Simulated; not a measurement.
C2H5GeN, SMILES [GeH3][N]1C=C1: an atomisation energy, run with an electronic-structure code, Python API.

The script, `run_tae.py`:
```python
"""Energy to split C2H5GeN into its atoms."""

from collections import Counter

import dft


def energy(molecule, charge=0, unpaired=0):
    calc = molecule.calculation().basis(gaussian="def2-SVPD").functional("r2SCAN")
    if charge:
        calc = calc.charge(charge)
    if unpaired:
        calc = calc.spin("collinear", total=unpaired)
    return calc.run().report["free_energy_ev"]

geometry_ang = [
    ("Ge", [-0.3334, 1.2425, -0.711]),
    ("N", [0.0581, -0.3145, 0.1226]),
    ("C", [0.9651, -1.2998, 0.4326]),
    ("C", [-0.1822, -1.3466, 0.9947]),
    ("H", [0.4166, 1.4002, -2.0646]),
    ("H", [-0.0268, 2.4926, 0.204]),
    ("H", [-1.8746, 1.3061, -1.0241]),
    ("H", [2.0305, -1.6973, 0.3386]),
    ("H", [-0.9648, -1.8296, 1.6901]),
]
c2h5gen = dft.Crystal.molecule()
for symbol, xyz in geometry_ang:
    c2h5gen = c2h5gen.atom(symbol, xyz)

# Hund ground states
unpaired = {"Ge": 2, "N": 3, "C": 2, "H": 1}
counts = Counter(site.symbol for site in c2h5gen.cartesian_sites)
atom_energy = {s: energy(dft.Crystal.molecule().atom(s, (0, 0, 0)), 0, unpaired[s]) for s in counts}
whole = energy(c2h5gen, 0, 0)
for s, e in atom_energy.items():
    print(f"{s:2s} x{counts[s]}  {e:14.5f} eV")
print(f"C2H5GeN: {whole:.5f} eV")
split = sum(counts[s] * e for s, e in atom_energy.items()) - whole
print(f"atomisation energy (no zero-point term): {split:.3f} eV, {split / sum(counts.values()):.3f} eV an atom")
```

What does it cost to take this molecule apart into atoms?

29.857 eV from the electronic energies, without the zero-point term.

The output:

Output of `python run_tae.py`:
```text
Ge x1    -56508.48411 eV
N  x1     -1483.46268 eV
C  x2     -1028.27148 eV
H  x5       -13.58417 eV
C2H5GeN: -60146.26743 eV
atomisation energy (no zero-point term): 29.857 eV, 3.317 eV an atom
```

Total energies depend on the basis set; only differences at equal settings carry meaning. The geometry is a force-field or estimated start, not a minimum of this method, and the basis set is short of its limit. All parts are taken at fixed geometry, without zero-point energy. Wall time of the script: 13 s on 1 thread of Arm Neoverse V1, on a shared host, peak memory 0.24 GiB.

(Lines on the test bed's own set-up are left out of the output.)
